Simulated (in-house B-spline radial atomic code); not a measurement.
# Cm⁵⁸⁺: excited configurations in jj coupling

Wanted: excitation energies of Cm⁵⁸⁺ as differences of total energies (ΔSCF).

Method: Dirac-Hartree-Fock, average of configuration, Fermi nucleus, basis-set limit. Code: in-house B-spline radial atomic code version 1.

### 1 Starting point

| Item | Value |
| --- | --- |
| element | curium (Z = 96) |
| charge | +58 |
| electrons | 38 |
| configuration | 1s2 2s2 2p6 3s2 3p6 3d10 4s2 4p6 4d-2 |
| Hamiltonian | Dirac-Coulomb |
| nucleus | Fermi, rms radius 5.815 fm |

In configurations, a minus sign after the shell means j = l − 1/2 and a plus sign j = l + 1/2; the count of electrons follows.

Settings, as recorded:

```ini
Z = 96
electrons = 38.0
configuration = 1s2 2s2 2p6 3s2 3p6 3d10 4s2 4p6 4d-2
hamiltonian = dirac
method = hf
spin_polarised = False
nucleus = fermi
rms_radius = 5.815319278795736
mass_number = 247
atomic_mass = 247.070352678
speed_of_light = 137.035999084
```

From the earlier run of the reference: total energy -28660.256449 hartree. Levels, eight at most:

```csv
orbital,occupation,energy (eV),<r> (bohr)
3p1/2,2,-9198.12,0.1275
3p3/2,4,-8043.62,0.1454
3d3/2,4,-7460.43,0.1252
3d5/2,6,-7226.76,0.1305
4s1/2,2,-4494.82,0.2747
4p1/2,2,-4319.02,0.2698
4p3/2,4,-3924.63,0.2963
4d3/2,2,-3680.57,0.2827
```

### 2 Run with 1s2 2s2 2p6 3s2 3p6 3d10 4s2 4p6 4d+1 4f+1

Changes to the settings of step 1:

```diff
@@ -2,3 +2,3 @@
 electrons = 38.0
-configuration = 1s2 2s2 2p6 3s2 3p6 3d10 4s2 4p6 4d-2
+configuration = 1s2 2s2 2p6 3s2 3p6 3d10 4s2 4p6 4d+1 4f+1
 hamiltonian = dirac
```

The program writes no log. Results of the run, from its result record (rounded, main fields):

```text
status: converged
scf [iteration, energy, orbital gradient]:
  - [1, -28468.9949609, 14.1]
  - [2, -28639.7997764, 1.8]
  - [3, -28642.4789902, 0.779]
  - [4, -28642.9841858, 0.337]
  - [5, -28643.0986393, 0.0438]
  - [6, -28643.1007892, 0.000272]
  - [7, -28643.1007892, 7.6e-06]
  - [8, -28643.1007892, 5.57e-08]
energy [hartree]: {"total": -28643.1007892, "kinetic": 36494.7216921, "nuclear": -69963.0141879, "coulomb": 5193.48401652, "exact_exchange": -368.292309962}
breit [hartree]: {"gaunt": 47.14792, "retardation": -4.82831, "frequency_dependence": -1.245423}
qed [hartree]: {"self_energy": 40.89021, "uehling": -10.90725, "wichmann_kroll": 0.6084593}
recoil [hartree]: 0.03751978
total_with_corrections [hartree]: -28571.3976593
orbitals [hartree, bohr; first row names the columns]:
  - ["name", "occ", "eps", "<r>"]
  - ["1s1/2", 2.0, -4870.0138, 0.012807]
  - ["2s1/2", 2.0, -1029.8797, 0.052824]
  - ["2p1/2", 2.0, -998.01381, 0.042555]
  - ["2p3/2", 4.0, -823.39892, 0.053265]
  - ["3s1/2", 2.0, -352.06539, 0.13604]
  - ["3p1/2", 2.0, -337.89641, 0.1274]
  - ["3p3/2", 4.0, -295.55219, 0.14542]
  - ["3d3/2", 4.0, -273.90262, 0.12516]
  - ["3d5/2", 6.0, -265.65935, 0.13047]
  - ["4s1/2", 2.0, -165.04286, 0.27484]
  - ["4p1/2", 2.0, -158.11927, 0.26995]
  - ["4p3/2", 4.0, -144.27991, 0.2963]
  - ["4d5/2", 1.0, -132.42806, 0.28991]
  - ["4f7/2", 1.0, -120.928, 0.26314]
sum_r [bohr^k]: {"-1": 728.988, "1": 5.649268, "2": 1.304459}
energy_minus_base [hartree]: 17.15566
energy_minus_base_with_corrections [hartree]: 17.0062104
```

Wall time 0.63 s (1 thread, shared host).

energy_minus_base is the energy less that of the reference run.

Radial density 4πr²n(r) and radial functions P(r) = rR(r):

```csv
r (bohr),4πr²n,4d5/2,4f7/2
0.00106,31.08,0.0001,0.0000
0.00153,48.19,0.0002,0.0000
0.00219,71.01,0.0005,0.0000
0.00315,99.39,0.0013,0.0000
0.00453,128.4,0.0035,0.0000
0.00651,148.9,0.0096,0.0001
0.00935,151.4,0.0252,0.0005
0.0134,138.6,0.0635,0.0018
0.0193,135.4,0.1532,0.0065
0.0277,163.5,0.3386,0.0226
0.0398,185.3,0.6683,0.0727
0.0572,154.2,1.1083,0.2118
0.0821,146.9,1.3810,0.5352
0.118,169.2,0.9307,1.1250
0.170,96.38,-0.5281,1.8394
0.244,58.35,-1.9620,2.1121
0.350,33.31,-1.8400,1.4889
0.503,3.429,-0.6735,0.5184
0.722,0.03359,-0.0779,0.0655
1.04,1.290e-05,-0.0018,0.0018
```

Clear maxima of the radial density (full grid of the record): 0.0078, 0.040, 0.12 bohr.

### 3 1s2 2s2 2p6 3s2 3p6 3d10 4s2 4p6 4d-1 6g-1

Changes to the settings of step 2:

```diff
@@ -2,3 +2,3 @@
 electrons = 38.0
-configuration = 1s2 2s2 2p6 3s2 3p6 3d10 4s2 4p6 4d+1 4f+1
+configuration = 1s2 2s2 2p6 3s2 3p6 3d10 4s2 4p6 4d-1 6g-1
 hamiltonian = dirac
```

Results of the run:

```text
status: converged
scf [iteration, energy, orbital gradient]:
  - [1, -28400.8063356, 14.1]
  - [2, -28571.6778337, 1.81]
  - [3, -28574.0475611, 0.787]
  - [4, -28574.5014892, 0.343]
  - [5, -28574.6065631, 0.0431]
  - [6, -28574.6083437, 0.000207]
  - [7, -28574.6083437, 8.53e-06]
  - [8, -28574.6083437, 1.15e-07]
energy [hartree]: {"total": -28574.6083437, "kinetic": 36434.8302031, "nuclear": -69760.8999502, "coulomb": 5117.96450201, "exact_exchange": -366.503098637}
breit [hartree]: {"gaunt": 47.16426, "retardation": -4.817352, "frequency_dependence": -1.243989}
qed [hartree]: {"self_energy": 40.89015, "uehling": -10.90866, "wichmann_kroll": 0.6085387}
recoil [hartree]: 0.03760375
total_with_corrections [hartree]: -28502.8777833
orbitals [hartree, bohr; first row names the columns]:
  - ["name", "occ", "eps", "<r>"]
  - ["1s1/2", 2.0, -4872.1475, 0.012807]
  - ["2s1/2", 2.0, -1032.107, 0.052826]
  - ["2p1/2", 2.0, -1000.2965, 0.04256]
  - ["2p3/2", 4.0, -825.57621, 0.053266]
  - ["3s1/2", 2.0, -354.22262, 0.13596]
  - ["3p1/2", 2.0, -340.12302, 0.12733]
  - ["3p3/2", 4.0, -297.62684, 0.14526]
  - ["3d3/2", 4.0, -276.21911, 0.12505]
  - ["3d5/2", 6.0, -267.69976, 0.13032]
  - ["4s1/2", 2.0, -166.559, 0.27399]
  - ["4p1/2", 2.0, -159.93986, 0.26898]
  - ["4p3/2", 4.0, -145.55591, 0.29525]
  - ["4d3/2", 1.0, -136.67121, 0.28143]
  - ["6g7/2", 1.0, -49.573841, 0.71891]
sum_r [bohr^k]: {"-1": 726.8827, "1": 6.086472, "2": 1.799452}
energy_minus_base [hartree]: 85.6481055
energy_minus_base_with_corrections [hartree]: 85.5260863
```

It took 0.63 s on 1 thread, shared host.

### 4 Configuration 1s2 2s2 2p6 3s2 3p6 3d-3 3d+6 4s2 4p6 4d+2 6g-1

Changes to the settings of step 3:

```diff
@@ -2,3 +2,3 @@
 electrons = 38.0
-configuration = 1s2 2s2 2p6 3s2 3p6 3d10 4s2 4p6 4d-1 6g-1
+configuration = 1s2 2s2 2p6 3s2 3p6 3d-3 3d+6 4s2 4p6 4d+2 6g-1
 hamiltonian = dirac
```

Results of the run:

```text
status: converged
scf [iteration, energy, orbital gradient]:
  - [1, -28258.1414913, 14.3]
  - [2, -28427.7394962, 1.7]
  - [3, -28429.9800162, 0.744]
  - [4, -28430.4122592, 0.326]
  - [5, -28430.5133697, 0.0398]
  - [6, -28430.5149852, 0.000204]
  - [7, -28430.5149852, 5.31e-06]
  - [8, -28430.5149852, 6.67e-08]
energy [hartree]: {"total": -28430.5149852, "kinetic": 36274.588546, "nuclear": -69364.7698194, "coulomb": 5016.89057916, "exact_exchange": -357.224291028}
breit [hartree]: {"gaunt": 46.75217, "retardation": -4.788784, "frequency_dependence": -1.250912}
qed [hartree]: {"self_energy": 40.92849, "uehling": -10.91378, "wichmann_kroll": 0.6088218}
recoil [hartree]: 0.03760357
total_with_corrections [hartree]: -28359.1413839
orbitals [hartree, bohr; first row names the columns]:
  - ["name", "occ", "eps", "<r>"]
  - ["1s1/2", 2.0, -4876.3645, 0.012807]
  - ["2s1/2", 2.0, -1036.0968, 0.052804]
  - ["2p1/2", 2.0, -1004.1111, 0.042528]
  - ["2p3/2", 4.0, -829.70144, 0.053238]
  - ["3s1/2", 2.0, -356.61838, 0.1356]
  - ["3p1/2", 2.0, -342.28039, 0.12697]
  - ["3p3/2", 4.0, -299.95515, 0.14478]
  - ["3d3/2", 3.0, -278.82952, 0.12449]
  - ["3d5/2", 6.0, -270.52993, 0.12966]
  - ["4s1/2", 2.0, -167.51257, 0.27286]
  - ["4p1/2", 2.0, -160.59368, 0.26778]
  - ["4p3/2", 4.0, -146.59997, 0.29374]
  - ["4d5/2", 2.0, -134.6735, 0.28688]
  - ["6g7/2", 1.0, -49.652378, 0.71716]
sum_r [bohr^k]: {"-1": 722.7564, "1": 6.23209, "2": 1.866479}
energy_minus_base [hartree]: 229.741464
energy_minus_base_with_corrections [hartree]: 229.262486
```

Wall time 0.66 s (1 thread, shared host).

### 5 Configuration 1s2 2s2 2p6 3s2 3p6 3d-3 3d+6 4s2 4p6 4d-1 4d+1 5d+1

Changes to the settings of step 4:

```diff
@@ -2,3 +2,3 @@
 electrons = 38.0
-configuration = 1s2 2s2 2p6 3s2 3p6 3d-3 3d+6 4s2 4p6 4d+2 6g-1
+configuration = 1s2 2s2 2p6 3s2 3p6 3d-3 3d+6 4s2 4p6 4d-1 4d+1 5d+1
 hamiltonian = dirac
```

Results of the run:

```text
status: converged
scf [iteration, energy, orbital gradient]:
  - [1, -28293.6192504, 14.3]
  - [2, -28447.878101, 9.38]
  - [3, -28462.565969, 1.46]
  - [4, -28463.7324643, 0.772]
  - [5, -28464.1814916, 1.05]
  - [6, -28464.2174024, 0.0735]
  - [7, -28464.2269006, 0.0757]
  - [8, -28464.2288903, 0.0202]
  - [9, -28464.2289832, 0.00227]
  - [10, -28464.2289859, 0.000566]
  - [11, -28464.2289859, 2.49e-05]
  - [12, -28464.2289859, 9.76e-06]
  - [13, -28464.2289859, 2.47e-06]
  - [14, -28464.2289859, 1.32e-07]
energy [hartree]: {"total": -28464.2289859, "kinetic": 36314.4848501, "nuclear": -69466.6990852, "coulomb": 5044.92925519, "exact_exchange": -356.944006049}
breit [hartree]: {"gaunt": 46.84015, "retardation": -4.799898, "frequency_dependence": -1.248974}
qed [hartree]: {"self_energy": 40.92186, "uehling": -10.91297, "wichmann_kroll": 0.6087771}
recoil [hartree]: 0.03755002
total_with_corrections [hartree]: -28392.7824833
orbitals [hartree, bohr; first row names the columns]:
  - ["name", "occ", "eps", "<r>"]
  - ["1s1/2", 2.0, -4875.2894, 0.012807]
  - ["2s1/2", 2.0, -1035.104, 0.052809]
  - ["2p1/2", 2.0, -1003.1566, 0.042535]
  - ["2p3/2", 4.0, -828.67158, 0.053243]
  - ["3s1/2", 2.0, -355.86338, 0.13565]
  - ["3p1/2", 2.0, -341.52615, 0.12702]
  - ["3p3/2", 4.0, -299.20924, 0.14483]
  - ["3d3/2", 3.0, -278.1385, 0.12448]
  - ["3d5/2", 6.0, -269.70862, 0.12976]
  - ["4s1/2", 2.0, -166.96873, 0.27303]
  - ["4p1/2", 2.0, -160.28408, 0.26795]
  - ["4p3/2", 4.0, -145.96396, 0.29407]
  - ["4d3/2", 1.0, -136.89845, 0.28034]
  - ["4d5/2", 1.0, -125.04582, 0.26027]
  - ["5d5/2", 1.0, -89.868211, 0.52883]
sum_r [bohr^k]: {"-1": 723.8182, "1": 6.013646, "2": 1.567981}
energy_minus_base [hartree]: 196.027463
energy_minus_base_with_corrections [hartree]: 195.621386
```

Run time: 0.95 s. Hardware: 1 thread, shared host.

### 6 Configuration 1s2 2s2 2p6 3s2 3p6 3d10 4s2 4p6 4d-1 8p-1

Changes to the settings of step 5:

```diff
@@ -2,3 +2,3 @@
 electrons = 38.0
-configuration = 1s2 2s2 2p6 3s2 3p6 3d-3 3d+6 4s2 4p6 4d-1 4d+1 5d+1
+configuration = 1s2 2s2 2p6 3s2 3p6 3d10 4s2 4p6 4d-1 8p-1
 hamiltonian = dirac
```

Results of the run:

```text
status: converged
scf [iteration, energy, orbital gradient]:
  - [1, -28383.4701672, 14.2]
  - [2, -28554.2215664, 1.81]
  - [3, -28556.6036649, 0.787]
  - [4, -28557.0596, 0.343]
  - [5, -28557.1649927, 0.0432]
  - [6, -28557.1667929, 0.000206]
  - [7, -28557.1667929, 8.41e-06]
  - [8, -28557.1667929, 1.14e-07]
energy [hartree]: {"total": -28557.1667929, "kinetic": 36421.8220025, "nuclear": -69704.6374673, "coulomb": 5092.12526836, "exact_exchange": -366.476596458}
breit [hartree]: {"gaunt": 47.19346, "retardation": -4.820987, "frequency_dependence": -1.243404}
qed [hartree]: {"self_energy": 40.89398, "uehling": -10.9097, "wichmann_kroll": 0.6086087}
recoil [hartree]: 0.03752886
total_with_corrections [hartree]: -28485.4073055
orbitals [hartree, bohr; first row names the columns]:
  - ["name", "occ", "eps", "<r>"]
  - ["1s1/2", 2.0, -4872.7613, 0.012807]
  - ["2s1/2", 2.0, -1032.7821, 0.052827]
  - ["2p1/2", 2.0, -1000.969, 0.042561]
  - ["2p3/2", 4.0, -826.25111, 0.053267]
  - ["3s1/2", 2.0, -354.94667, 0.13597]
  - ["3p1/2", 2.0, -340.84908, 0.12733]
  - ["3p3/2", 4.0, -298.35187, 0.14527]
  - ["3d3/2", 4.0, -276.93701, 0.12505]
  - ["3d5/2", 6.0, -268.42112, 0.13033]
  - ["4s1/2", 2.0, -167.25436, 0.27389]
  - ["4p1/2", 2.0, -160.63636, 0.26887]
  - ["4p3/2", 4.0, -146.23845, 0.2951]
  - ["4d3/2", 1.0, -137.34826, 0.28129]
  - ["8p1/2", 1.0, -32.131626, 1.3621]
sum_r [bohr^k]: {"-1": 726.2966, "1": 6.728571, "2": 3.286055}
energy_minus_base [hartree]: 103.089656
energy_minus_base_with_corrections [hartree]: 102.996564
```

Run time: 1.1 s. Hardware: 1 thread, shared host.

### 7 1s2 2s2 2p6 3s2 3p6 3d10 4s2 4p6 4d+2

Changes to the settings of step 6:

```diff
@@ -2,3 +2,3 @@
 electrons = 38.0
-configuration = 1s2 2s2 2p6 3s2 3p6 3d10 4s2 4p6 4d-1 8p-1
+configuration = 1s2 2s2 2p6 3s2 3p6 3d10 4s2 4p6 4d+2
 hamiltonian = dirac
```

Results of the run:

```text
status: converged
scf [iteration, energy, orbital gradient]:
  - [1, -28483.189688, 14.1]
  - [2, -28651.6038457, 1.79]
  - [3, -28654.0900445, 0.777]
  - [4, -28654.5625259, 0.338]
  - [5, -28654.6707406, 0.0431]
  - [6, -28654.6726718, 0.00027]
  - [7, -28654.6726719, 7.13e-06]
  - [8, -28654.6726719, 8.12e-08]
energy [hartree]: {"total": -28654.6726719, "kinetic": 36508.1336548, "nuclear": -69983.5582033, "coulomb": 5190.18145226, "exact_exchange": -369.429575641}
breit [hartree]: {"gaunt": 47.22492, "retardation": -4.839488, "frequency_dependence": -1.246848}
qed [hartree]: {"self_energy": 40.89408, "uehling": -10.90683, "wichmann_kroll": 0.6084365}
recoil [hartree]: 0.03755166
total_with_corrections [hartree]: -28582.9008518
orbitals [hartree, bohr; first row names the columns]:
  - ["name", "occ", "eps", "<r>"]
  - ["1s1/2", 2.0, -4869.7947, 0.012807]
  - ["2s1/2", 2.0, -1029.8003, 0.052831]
  - ["2p1/2", 2.0, -997.8632, 0.042561]
  - ["2p3/2", 4.0, -823.34859, 0.053276]
  - ["3s1/2", 2.0, -352.29451, 0.13606]
  - ["3p1/2", 2.0, -338.12121, 0.12743]
  - ["3p3/2", 4.0, -295.76431, 0.14544]
  - ["3d3/2", 4.0, -274.10989, 0.12522]
  - ["3d5/2", 6.0, -265.84992, 0.13045]
  - ["4s1/2", 2.0, -165.25629, 0.27469]
  - ["4p1/2", 2.0, -158.29498, 0.26978]
  - ["4p3/2", 4.0, -144.52403, 0.29606]
  - ["4d5/2", 2.0, -132.49181, 0.28977]
sum_r [bohr^k]: {"-1": 729.202, "1": 5.674536, "2": 1.321635}
energy_minus_base [hartree]: 5.58377727
energy_minus_base_with_corrections [hartree]: 5.50301787
```

It took 0.48 s on 1 thread, shared host.

### 8 Configuration 1s2 2s2 2p6 3s2 3p6 3d10 4s2 4p6 4d-1 4d+1

Changes to the settings of step 7:

```diff
@@ -2,3 +2,3 @@
 electrons = 38.0
-configuration = 1s2 2s2 2p6 3s2 3p6 3d10 4s2 4p6 4d+2
+configuration = 1s2 2s2 2p6 3s2 3p6 3d10 4s2 4p6 4d-1 4d+1
 hamiltonian = dirac
```

Results of the run:

```text
status: converged
scf [iteration, energy, orbital gradient]:
  - [1, -28486.3079581, 14.1]
  - [2, -28654.133787, 1.81]
  - [3, -28656.8172196, 0.779]
  - [4, -28657.3228674, 0.336]
  - [5, -28657.4370597, 0.0461]
  - [6, -28657.4392512, 0.000273]
  - [7, -28657.4392513, 5.11e-06]
  - [8, -28657.4392513, 6.33e-08]
energy [hartree]: {"total": -28657.4392513, "kinetic": 36516.6936552, "nuclear": -69997.7398305, "coulomb": 5192.43654927, "exact_exchange": -368.829625178}
breit [hartree]: {"gaunt": 47.26684, "retardation": -4.839615, "frequency_dependence": -1.244615}
qed [hartree]: {"self_energy": 40.88737, "uehling": -10.90666, "wichmann_kroll": 0.6084278}
recoil [hartree]: 0.03755532
total_with_corrections [hartree]: -28585.6299534
orbitals [hartree, bohr; first row names the columns]:
  - ["name", "occ", "eps", "<r>"]
  - ["1s1/2", 2.0, -4869.6449, 0.012807]
  - ["2s1/2", 2.0, -1029.6839, 0.052833]
  - ["2p1/2", 2.0, -997.81333, 0.042565]
  - ["2p3/2", 4.0, -823.18336, 0.053277]
  - ["3s1/2", 2.0, -352.22331, 0.13607]
  - ["3p1/2", 2.0, -338.07321, 0.12744]
  - ["3p3/2", 4.0, -295.68124, 0.14544]
  - ["3d3/2", 4.0, -274.13814, 0.1252]
  - ["3d5/2", 6.0, -265.71437, 0.13048]
  - ["4s1/2", 2.0, -165.21914, 0.27472]
  - ["4p1/2", 2.0, -158.50821, 0.26979]
  - ["4p3/2", 4.0, -144.3758, 0.29617]
  - ["4d3/2", 1.0, -135.2623, 0.28261]
  - ["4d5/2", 1.0, -132.43761, 0.28984]
sum_r [bohr^k]: {"-1": 729.3497, "1": 5.668084, "2": 1.317529}
energy_minus_base [hartree]: 2.8171979
energy_minus_base_with_corrections [hartree]: 2.7739162
```

It took 0.54 s on 1 thread, shared host.

### 9 Energies above the reference

| net move | configuration | energy above the reference (eV) | with Breit, QED, recoil (eV) | largest <r> (bohr) |
| --- | --- | --- | --- | --- |
| 4d3/2 → 4d5/2 | 1s2 2s2 2p6 3s2 3p6 3d10 4s2 4p6 4d-1 4d+1 | 76.660 | 75.482 | 0.296 |
| 2×4d3/2 → 2×4d5/2 | 1s2 2s2 2p6 3s2 3p6 3d10 4s2 4p6 4d+2 | 151.94 | 149.74 | 0.296 |
| 2×4d3/2 → 4d5/2, 4f7/2 | 1s2 2s2 2p6 3s2 3p6 3d10 4s2 4p6 4d+1 4f+1 | 466.83 | 462.76 | 0.296 |
| 4d3/2 → 6g7/2 | 1s2 2s2 2p6 3s2 3p6 3d10 4s2 4p6 4d-1 6g-1 | 2330.60 | 2327.28 | 0.719 |
| 4d3/2 → 8p1/2 | 1s2 2s2 2p6 3s2 3p6 3d10 4s2 4p6 4d-1 8p-1 | 2805.21 | 2802.68 | 1.36 |
| 3d3/2, 4d3/2 → 4d5/2, 5d5/2 | 1s2 2s2 2p6 3s2 3p6 3d-3 3d+6 4s2 4p6 4d-1 4d+1 5d+1 | 5334.18 | 5323.13 | 0.529 |
| 3d3/2, 2×4d3/2 → 2×4d5/2, 6g7/2 | 1s2 2s2 2p6 3s2 3p6 3d-3 3d+6 4s2 4p6 4d+2 6g-1 | 6251.58 | 6238.55 | 0.717 |

What this shows: The energies run from 76.660 eV (4d3/2 → 4d5/2) to 6251.58 eV (3d3/2, 2×4d3/2 → 2×4d5/2, 6g7/2). Koopmans' estimate of the ionisation threshold is 3680.57 eV; 2 configurations exceed it by over 2 % and could autoionise. Two partly filled shells share a symmetry and can mix in the average, which may lower the energy, for: 3d3/2, 4d3/2 → 4d5/2, 5d5/2. These are averages over configurations, without correlation, not spectroscopic levels.
